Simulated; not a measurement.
# 6 CH3CN in a periodic box: molecular dynamics, part 2 of 3

Purpose: to see how the packed molecules move, order and perhaps react. The start is relaxed first. Runs: 20 steps of 0.5 fs under a Langevin thermostat at 1000 K; 30 steps of 0.5 fs at constant energy, with velocities drawn for 1000 K. The molecules were packed at random to 0.784 g/cm³.

DFT r2SCAN+D3(BJ), plane waves, PAW, scalar-relativistic, no spin polarisation.

## (4) Run 1

20 steps of 0.5 fs under a Langevin thermostat at 1000 K, from the relaxed start.

Contents of input.yaml:

```yaml
crystal:
  lattice:
    - [8.051748, 0.0, 0.0]
    - [0.0, 8.051748, 0.0]
    - [0.0, 0.0, 8.051748]
  atoms:
    - { symbol: C, position: [0.30995105, 0.2648202, 0.45878941] }
    - { symbol: C, position: [0.41355541, 0.38012902, 0.54938771] }
    - { symbol: "N", position: [0.49573382, 0.47442315, 0.62014056] }
    - { symbol: H, position: [0.20160784, 0.32929857, 0.40668814] }
    - { symbol: H, position: [0.3789843, 0.20775524, 0.35505555] }
    - { symbol: H, position: [0.26570641, 0.16641523, 0.54305515] }
    - { symbol: C, position: [0.55037343, 0.86115229, 0.47304271] }
    - { symbol: C, position: [0.66659068, 0.76966952, 0.3719971] }
    - { symbol: "N", position: [0.75787103, 0.69592951, 0.28986112] }
    - { symbol: H, position: [0.61761814, 0.93183967, 0.56695226] }
    - { symbol: H, position: [0.48017626, 0.94553249, 0.39375043] }
    - { symbol: H, position: [0.46733266, 0.77425583, 0.53545943] }
    - { symbol: C, position: [0.87495021, 0.30541182, 0.57939124] }
    - { symbol: C, position: [0.82817468, 0.16661769, 0.68309154] }
    - { symbol: "N", position: [0.78651809, 0.0556866, 0.76419096] }
    - { symbol: H, position: [0.9850537, 0.3671755, 0.62860995] }
    - { symbol: H, position: [0.90064145, 0.2639337, 0.45270258] }
    - { symbol: H, position: [0.77358982, 0.39554173, 0.57589246] }
    - { symbol: C, position: [0.47477901, 0.8010853, 0.91498729] }
    - { symbol: C, position: [0.46173539, 0.94184004, 1.02569416] }
    - { symbol: "N", position: [0.452344, 1.05316644, 1.11550103] }
    - { symbol: H, position: [0.59105809, 0.81024297, 0.84573429] }
    - { symbol: H, position: [0.47609837, 0.68577634, 0.98681374] }
    - { symbol: H, position: [0.36934815, 0.79678272, 0.82921674] }
    - { symbol: C, position: [0.79101252, 0.43820188, -0.0207782] }
    - { symbol: C, position: [0.89663952, 0.34570992, 0.09096291] }
    - { symbol: "N", position: [0.98202717, 0.27561931, 0.18261816] }
    - { symbol: H, position: [0.86144096, 0.47871975, -0.12938469] }
    - { symbol: H, position: [0.6863412, 0.36219531, -0.06058502] }
    - { symbol: H, position: [0.74716074, 0.54834203, 0.04472382] }
    - { symbol: C, position: [0.16067064, 0.70747112, 0.29884618] }
    - { symbol: C, position: [0.12178261, 0.69036612, 0.47358516] }
    - { symbol: "N", position: [0.09378094, 0.67268229, 0.61317791] }
    - { symbol: H, position: [0.29058398, 0.67476422, 0.27808744] }
    - { symbol: H, position: [0.08102342, 0.62489531, 0.22705235] }
    - { symbol: H, position: [0.138968, 0.83455125, 0.25769563] }
basis:
  ecutwfc: 500.0
kpoints:
  mp_grid: { grid: [1, 1, 1] }
hamiltonian:
  xc: r2scan
  dispersion: d3bj
scf:
  occupations: { method: fermi_dirac, width: 0.05 }
  lower_state_search: "off"
md:
  timestep: 0.5
  n_steps: 20
  ensemble: nvt_langevin
  temperature: 1000.0
  initial_velocities: maxwell_boltzmann
  seed: 434588
  friction: 0.02
```

Run with:

```sh
$ dft run input.yaml --threads 1 --pin off --max-ram 3072MiB --backend cpu --events-out ev --progress --plain --runs-dir out
```

Output, shortened:

```text
Warning: md: disabling space-group detection — thermal motion breaks the input geometry's symmetry, so no spatial operation reduces the k-mesh or symmetrises the density; time reversal is kept, so that k and −k are solved as one point where they differ and the mesh holds both, and exact [...]
Warning: the engine holds no damping parameters fitted to this dispersion correction and functional, so the run takes those fitted to r2scan beside the three-body term, which d3bj leaves out (hamiltonian.dispersion, under Limitations)
Warning: RAYON_NUM_THREADS=1 ignored (pool sized by the plan → 1); use --threads N
[...]
Pseudopotentials: kind: paw
[...]
Basis set: ecut = 500 eV, 13205 PW (Γ), exchange–correlation on 240×240×240 points (64 copies of the dense FFT grid, shifted against one another)
Bands: 84, of which v1, the nominal top of the filled ones, is band 48 counted from 1 (47 counted from 0)
Symmetry: 1 space group operations
k-points: 1
[...]
SCF iter   1: F=-5615.791100 eV  HF=-5616.377885 eV  |F-HF|=5.87e-1  |Δ(HF+E_count)|=         —  Δρ=6.58e-3  dr2=2.47e-1  dr2_τ=3.82e0  ethr=1.77e-3  ⟨swp⟩=6.0  Hψ=404  notcnv=0  defer=10
[...]
md step     0: t =     0.00 fs  T =   972.2 K  F+E_penalty+E_count = -5615.93145786 eV  E_kin = 4.524100 eV  (10 SCF iters)
[...]
md step     1: t =     0.50 fs  T =   943.1 K  F+E_penalty+E_count = -5615.79898145 eV  E_kin = 4.388485 eV  (9 SCF iters)
[...]
md step     2: t =     1.00 fs  T =   850.7 K  F+E_penalty+E_count = -5615.46237751 eV  E_kin = 3.958556 eV  (9 SCF iters)
```

## (5) The log goes on: dynamics from the start

The log, continued, shortened:

```text
[...]
md step     3: t =     1.50 fs  T =   722.7 K  F+E_penalty+E_count = -5615.02626701 eV  E_kin = 3.363136 eV  (9 SCF iters)
[...]
md step     7: t =     3.50 fs  T =   540.7 K  F+E_penalty+E_count = -5613.84465516 eV  E_kin = 2.515960 eV  (7 SCF iters)
[...]
md step    11: t =     5.50 fs  T =   570.9 K  F+E_penalty+E_count = -5613.77240427 eV  E_kin = 2.656822 eV  (7 SCF iters)
[...]
  atom   3  N      0.05225398     0.40294973     0.70549286
  atom   4  H      0.97726290    -1.12799079    -0.22166674
  atom   5  H     -0.03779730    -0.24681557    -0.00006213
  atom   6  H     -0.32536021    -1.20644186    -0.34321294
  atom   7  C      1.55389399    -1.40099051     1.80873912
  atom   8  C     -0.72145269     1.40327118     0.39113582
[...]
--- MD trajectory: 20 steps, t = 0.0 → 10.0 fs ---
  final state: T = 680.8 K   F+E_penalty+E_count = -5614.15619952 eV   E_kin = 3.167913 eV
```

Wall time 10 min (1 thread of Intel Xeon Platinum 8488C (Sapphire Rapids), shared host); peak memory 1.4 GiB.

## (6) Frames and traces

The trajectory, every 2 steps (energies from step 0); msd is the mean square displacement from the start, the centre of mass held:

```
time (fs)  T (K)  potential energy change (meV/atom)  msd H (Å²)  msd C (Å²)  msd N (Å²)
      0.0    972                                 0.0       0.000       0.000       0.000
      1.0    851                                13.0       0.003       0.000       0.000
      2.0    650                                37.0       0.009       0.001       0.000
      3.0    577                                53.9       0.017       0.001       0.001
      4.0    516                                59.7       0.025       0.002       0.001
      5.0    534                                59.7       0.032       0.003       0.002
      6.0    550                                61.6       0.039       0.004       0.003
      7.0    519                                69.1       0.045       0.005       0.003
      8.0    522                                73.0       0.050       0.006       0.004
      9.0    595                                64.2       0.055       0.007       0.005
     10.0    681                                49.3       0.060       0.009       0.006
```

time (fs), T (K) and a bar:
```
      0.0        972 ##############################
      0.5        943 ############################
      1.0        851 #######################
      1.5        723 ###############
      2.0        650 ##########
      2.5        613 ########
      3.0        577 ######
      3.5        541 ####
      4.0        516 ##
      4.5        509 ##
      5.0        534 ###
      5.5        571 ######
      6.0        550 ####
      6.5        537 ####
      7.0        519 ##
      7.5        479 
      8.0        522 ###
      8.5        538 ####
      9.0        595 #######
      9.5        645 ##########
     10.0        681 ############
```

Pair distribution over the second half of the run:

```
r (Å)  g H–H  g C–H  g C–C
 0.68   0.00   0.00   0.00
 0.84   0.00   0.00   0.00
 1.00   0.00   8.61   0.00
 1.16   0.00   9.55   0.00
 1.32   0.00   0.14   2.55
 1.48   0.19   0.00   7.70
 1.64   2.86   0.00   0.87
 1.80   5.20   0.22   0.00
 1.96   1.22   2.12   0.00
 2.12   0.20   2.38   0.00
 2.28   0.75   0.40   0.00
 2.44   1.06   0.00   0.00
 2.60   0.99   0.28   0.00
 2.76   0.52   0.29   0.00
 2.92   1.16   1.08   0.00
 3.08   0.58   1.00   0.00
 3.24   0.18   1.47   0.37
 3.40   0.29   0.77   0.43
 3.56   0.84   0.84   1.28
 3.72   1.08   0.58   2.02
 3.88   1.45   0.81   1.53
```

First peaks of g(r) (not always the tallest), and, where a minimum follows, the mean number of second-named atoms round a first-named one up to the next minimum:

```
pair  peak (Å)  height  minimum (Å)  neighbours
 H–H      1.80     5.2         2.20         2.0
 C–H      1.08    15.7         1.40         1.5
 C–C      1.48     7.7         1.80         1.0
```

## (7) Positions and forces

Positions (Å) and forces (eV/Å):

```xyz
36
Lattice="8.052 0.000 0.000 0.000 8.052 0.000 0.000 0.000 8.052" Properties=species:S:1:pos:R:3:forces:R:3 pbc="T T T" time_fs=3.5 T=541 dE=2.0868
C     2.479    2.158    3.662    1.419   -1.321    2.541
C     3.301    3.052    4.472    1.965    1.704    0.076
N     4.008    3.814    5.018   -1.428   -1.504   -0.704
H     1.670    2.767    3.334   -1.029   -0.200   -0.426
H     3.067    1.700    2.828   -0.599    0.365    0.645
H     2.227    1.379    4.505   -0.294    0.942   -2.103
C     4.460    6.934    3.776   -2.951   -0.446    2.012
C     5.348    6.183    3.012    2.221   -1.855   -2.114
N     6.087    5.613    2.306   -1.231    0.815    1.187
H     5.000    7.409    4.624   -0.299    0.786   -1.007
H     3.754    7.470    3.054    1.213    0.087    1.323
H     3.773    6.248    4.423    1.010    0.596   -1.418
C     7.069    2.438    4.662    2.331   -0.893   -1.391
C     6.668    1.358    5.476   -1.369   -5.254    4.067
N     6.338    0.445    6.201    1.366    4.112   -3.352
H     7.977    2.952    5.089   -0.956   -0.453   -0.671
H     7.223    2.074    3.583    0.170    0.565    1.394
H     6.245    3.059    4.640   -1.562    1.951   -0.156
C     3.819    6.431    7.367    2.734    0.634    0.892
C     3.705    7.599    8.239    0.693    0.046    1.062
N     3.653    8.485    8.992   -0.136   -0.729   -0.816
H     4.741    6.560    6.753   -0.311    0.225    0.529
H     4.065    5.473    7.920   -1.337    1.018   -0.713
H     3.061    6.603    6.664   -1.639   -1.221   -0.887
C     6.341    3.498   -0.163    1.812    0.873    0.194
C     7.223    2.795    0.737   -2.541    1.186   -2.029
N     7.888    2.212    1.433    2.373   -1.762    2.360
H     6.997    3.678   -1.064   -1.311    0.205    0.606
H     5.442    2.955   -0.330   -0.501   -0.627   -0.522
H     6.088    4.412    0.392    0.168    0.124   -0.573
C     1.283    5.714    2.364    0.020    0.296   -0.160
C     1.042    5.587    3.831   -1.058   -0.555    1.450
N     0.740    5.412    4.962    1.006    0.542   -2.929
H     2.333    5.418    2.156   -0.534   -0.010    0.202
H     0.587    4.962    1.781    1.131    1.949    1.139
H     1.257    6.847    2.067   -0.547   -2.191    0.292
36
Lattice="8.052 0.000 0.000 0.000 8.052 0.000 0.000 0.000 8.052" Properties=species:S:1:pos:R:3:forces:R:3 pbc="T T T" time_fs=6.5 T=537 dE=2.3367
C     2.482    2.153    3.668    0.285    3.100    1.295
C     3.274    3.062    4.512    2.109    1.271   -0.660
N     4.015    3.801    5.029   -1.204   -0.985   -0.245
H     1.652    2.809    3.369   -0.102   -0.905   -0.320
H     3.052    1.745    2.869    0.322   -0.357   -0.656
H     2.237    1.506    4.443   -1.344   -2.143    0.596
C     4.464    6.928    3.765   -2.214   -0.814    0.470
C     5.344    6.158    3.009    1.368   -0.814   -1.274
N     6.069    5.619    2.289   -0.148   -0.129    0.183
H     4.973    7.381    4.591    0.382    1.720   -0.161
H     3.713    7.348    3.052    0.951    0.856    0.926
H     3.863    6.273    4.388   -0.357   -0.824   -0.145
C     7.109    2.411    4.659   -2.972    0.158   -1.672
C     6.664    1.333    5.477   -0.208   -2.785    2.745
N     6.355    0.463    6.218    0.546    2.178   -2.092
H     7.955    2.930    5.024    0.861    0.388    0.308
H     7.214    2.025    3.608    0.274    0.584    0.784
H     6.191    3.105    4.650    1.447   -0.511   -0.177
C     3.828    6.434    7.366   -0.763    3.030   -2.117
C     3.703    7.613    8.235    0.577   -1.347    0.353
N     3.657    8.480    8.993   -0.203    0.290   -0.059
H     4.738    6.620    6.802    0.311    0.443   -0.332
H     4.150    5.519    7.832   -1.312   -0.600    0.378
H     2.984    6.652    6.552    1.390   -1.833    1.840
C     6.332    3.472   -0.154   -0.429    0.295    0.671
C     7.215    2.810    0.725   -1.063   -0.463   -0.145
N     7.882    2.201    1.416    1.562   -0.936    1.420
H     6.949    3.546   -1.038   -0.742    0.574   -0.795
H     5.360    2.950   -0.218    0.694    0.011   -0.465
H     6.153    4.406    0.378   -0.009    0.525   -0.623
C     1.280    5.730    2.333    0.991   -1.380    2.658
C     1.077    5.618    3.864   -1.137   -0.770    0.583
N     0.735    5.407    4.980    1.266    0.759   -3.156
H     2.265    5.369    2.052    0.393   -0.373    0.452
H     0.602    5.052    1.838   -0.651    0.447   -0.071
H     1.347    6.738    2.043   -0.870    1.340   -0.494
36
Lattice="8.052 0.000 0.000 0.000 8.052 0.000 0.000 0.000 8.052" Properties=species:S:1:pos:R:3:forces:R:3 pbc="T T T" time_fs=10.0 T=681 dE=1.7753
C     2.504    2.169    3.683   -1.474    2.434    1.241
C     3.258    3.077    4.539    0.913   -0.301   -1.411
N     4.020    3.787    5.030    0.052    0.403    0.706
H     1.611    2.808    3.382    0.977   -1.128   -0.222
H     3.074    1.797    2.840   -0.038   -0.247    0.000
H     2.121    1.488    4.419   -0.325   -1.206   -0.343
C     4.446    6.922    3.756    1.554   -1.401    1.809
C     5.356    6.124    2.993   -0.722    1.403    0.391
N     6.056    5.616    2.253    1.132   -1.147   -0.984
H     4.959    7.499    4.533   -0.079    0.550   -0.723
H     3.728    7.336    3.143   -1.087    1.681   -1.311
H     3.911    6.233    4.349   -0.831   -1.096    0.841
C     7.129    2.375    4.633   -2.505    0.464    0.298
C     6.660    1.274    5.485    2.282    3.826   -2.833
N     6.377    0.496    6.239   -1.463   -3.280    2.743
H     8.017    2.890    4.972    0.157   -0.183    0.347
H     7.246    2.029    3.617    0.144   -0.002   -0.399
H     6.258    3.124    4.650    1.283   -0.805   -0.230
C     3.838    6.458    7.349   -0.010    1.957   -1.391
C     3.704    7.613    8.234   -0.115   -1.547    0.209
N     3.650    8.473    8.992   -0.103    0.700    0.288
H     4.752    6.768    6.831    0.073   -0.277   -0.463
H     4.119    5.514    7.799   -0.734   -0.075    0.285
H     3.003    6.507    6.581    0.906   -0.742    1.114
C     6.305    3.449   -0.146   -0.802    2.087    0.541
C     7.198    2.833    0.716    1.797   -2.938    2.426
N     7.885    2.183    1.403   -0.597    1.149   -0.738
H     6.800    3.445   -1.091   -0.207    0.491   -0.987
H     5.342    2.953   -0.150   -0.085   -0.211   -0.197
H     6.189    4.470    0.316   -0.083   -0.590   -0.994
C     1.300    5.730    2.316    0.818   -0.896    2.920
C     1.105    5.641    3.903   -0.569   -0.351   -2.130
N     0.737    5.404    4.986    0.829    0.507   -1.369
H     2.214    5.240    1.984    0.109   -0.340    0.553
H     0.483    5.224    1.862   -0.864   -0.294   -0.101
H     1.405    6.706    1.929   -0.333    1.409    0.113
```

On run 1: Against a set 1000 K the second half averages 561 K with a spread of 56 K (in equilibrium 36 atoms would scatter by about 136 K, over a far longer run); 64 meV/atom has gone into potential energy, and a thermostat that acts over some 50 fs has not made it up in 10 fs. Over the second half H atoms stand 0.2 Å (root mean square) from where they began, and the farthest move is 0.4 Å.

## (8) Run 2

30 steps of 0.5 fs at constant energy, with velocities drawn for 1000 K, starting from the last frame of an earlier run, with new velocities.

Contents of input.yaml:

```yaml
crystal:
  lattice:
    - [8.051748, 0.0, 0.0]
    - [0.0, 8.051748, 0.0]
    - [0.0, 0.0, 8.051748]
  atoms:
    - { symbol: C, position: [0.31104456, 0.26934979, 0.45735389] }
    - { symbol: C, position: [0.40467225, 0.38221917, 0.56376257] }
    - { symbol: "N", position: [0.49922387, 0.47028837, 0.62475355] }
    - { symbol: H, position: [0.20003941, 0.3487974, 0.42003865] }
    - { symbol: H, position: [0.38173079, 0.2231492, 0.35269381] }
    - { symbol: H, position: [0.26344346, 0.18480137, 0.54884487] }
    - { symbol: C, position: [0.55211218, 0.8597239, 0.46642638] }
    - { symbol: C, position: [0.66519426, 0.76052819, 0.37166132] }
    - { symbol: "N", position: [0.75210808, 0.69745932, 0.27976186] }
    - { symbol: H, position: [0.61589372, 0.93139051, 0.56301201] }
    - { symbol: H, position: [0.46297033, 0.91115426, 0.39029608] }
    - { symbol: H, position: [0.48567956, 0.77416258, 0.54018804] }
    - { symbol: C, position: [0.88540571, 0.29494151, 0.57542569] }
    - { symbol: C, position: [0.82708509, 0.15827042, 0.68123495] }
    - { symbol: "N", position: [0.79199316, 0.06156687, 0.77490124] }
    - { symbol: H, position: [0.99567231, 0.3588739, 0.61745781] }
    - { symbol: H, position: [0.89998268, 0.25195956, 0.4491704] }
    - { symbol: H, position: [0.77728617, 0.38800529, 0.57753452] }
    - { symbol: C, position: [0.47673042, 0.80212922, 0.91277782] }
    - { symbol: C, position: [0.46008813, 0.94548582, 1.02259558] }
    - { symbol: "N", position: [0.45337618, 1.05234594, 1.11678528] }
    - { symbol: H, position: [0.59020682, 0.84060126, 0.84842355] }
    - { symbol: H, position: [0.51153991, 0.68479359, 0.96862728] }
    - { symbol: H, position: [0.37292032, 0.80817875, 0.81731152] }
    - { symbol: C, position: [0.7830698, 0.42838548, -0.01808318] }
    - { symbol: C, position: [0.89401624, 0.35179519, 0.08897437] }
    - { symbol: "N", position: [0.97933678, 0.27116145, 0.17427586] }
    - { symbol: H, position: [0.84449634, 0.42781502, -0.13546194] }
    - { symbol: H, position: [0.66348222, 0.3667718, -0.01866013] }
    - { symbol: H, position: [0.76868189, 0.55519342, 0.03920727] }
    - { symbol: C, position: [0.16142947, 0.71169575, 0.28757815] }
    - { symbol: C, position: [0.1371934, 0.70061297, 0.48474166] }
    - { symbol: "N", position: [0.0914951, 0.67120706, 0.61927778] }
    - { symbol: H, position: [0.27501188, 0.65076054, 0.24645356] }
    - { symbol: H, position: [0.05999673, 0.64883718, 0.23121487] }
    - { symbol: H, position: [0.17448105, 0.83290052, 0.23958179] }
basis:
  ecutwfc: 500.0
kpoints:
  mp_grid: { grid: [1, 1, 1] }
hamiltonian:
  xc: r2scan
  dispersion: d3bj
scf:
  occupations: { method: fermi_dirac, width: 0.05 }
  lower_state_search: "off"
md:
  timestep: 0.5
  n_steps: 30
  ensemble: nve
  temperature: 1000.0
  initial_velocities: maxwell_boltzmann
  seed: 864794
```

Run with:

```sh
$ dft run input.yaml --threads 1 --pin off --max-ram 3072MiB --backend cpu --events-out ev --progress --plain --runs-dir out
```

Output, shortened:

```text
Warning: md: disabling space-group detection — thermal motion breaks the input geometry's symmetry, so no spatial operation reduces the k-mesh or symmetrises the density; time reversal is kept, so that k and −k are solved as one point where they differ and the mesh holds both, and exact [...]
Warning: the engine holds no damping parameters fitted to this dispersion correction and functional, so the run takes those fitted to r2scan beside the three-body term, which d3bj leaves out (hamiltonian.dispersion, under Limitations)
Warning: RAYON_NUM_THREADS=1 ignored (pool sized by the plan → 1); use --threads N
[...]
[... 1 set-up line as earlier in the session ...]
[...]
Bands: 84, of which v1, the nominal top of the filled ones, is band 48 counted from 1 (47 counted from 0)
[... 1 set-up line as earlier in the session ...]
k-points: 1
[...]
SCF iter   1: F=-5614.007636 eV  HF=-5614.629296 eV  |F-HF|=6.22e-1  |Δ(HF+E_count)|=         —  Δρ=6.81e-3  dr2=2.68e-1  dr2_τ=3.93e0  ethr=1.77e-3  ⟨swp⟩=6.0  Hψ=390  notcnv=0  defer=10
[...]
md step     0: t =     0.00 fs  T =  1000.0 K  F+E_penalty+E_count = -5614.15619983 eV  E_kin = 4.524100 eV  conserved = -5609.63209987 eV  (11 SCF iters)
[...]
md step     6: t =     3.00 fs  T =   909.5 K  F+E_penalty+E_count = -5613.73798343 eV  E_kin = 4.114643 eV  conserved = -5609.62334072 eV  (5 SCF iters)
[...]
md step     7: t =     3.50 fs  T =   940.8 K  F+E_penalty+E_count = -5613.88259496 eV  E_kin = 4.256355 eV  conserved = -5609.62624018 eV  (4 SCF iters)
```

## (9) The output, continued: dynamics from the last frame of the run before

Output, continued, shortened:

```text
[...]
md step     8: t =     4.00 fs  T =   962.7 K  F+E_penalty+E_count = -5613.98205803 eV  E_kin = 4.355540 eV  conserved = -5609.62651782 eV  (4 SCF iters)
[...]
md step    13: t =     6.50 fs  T =   935.3 K  F+E_penalty+E_count = -5613.85244148 eV  E_kin = 4.231228 eV  conserved = -5609.62121349 eV  (4 SCF iters)
[...]
  atom   4  H     -2.27780056     1.38052687    -2.02450989
  atom   5  H     -0.70273378     0.11446745     0.15165098
  atom   6  H      0.08448410     0.82914010     0.66786104
  atom   7  C      0.73454459     0.87494820    -2.11738298
  atom   8  C     -1.74136415    -0.14206966     1.64454634
[...]
--- MD trajectory: 30 steps, t = 0.0 → 15.0 fs ---
  final state: T = 816.6 K   F+E_penalty+E_count = -5613.32153001 eV   E_kin = 3.694604 eV
  conserved energy: peak-to-peak 1.764e-2 eV (4.900e-4 eV/atom) over 15.0 fs
```

Run time: 12 min. Hardware: 1 thread of Intel Xeon Platinum 8488C (Sapphire Rapids), shared host; peak memory 1.4 GiB.

(Part 2 of 3 ends here.)
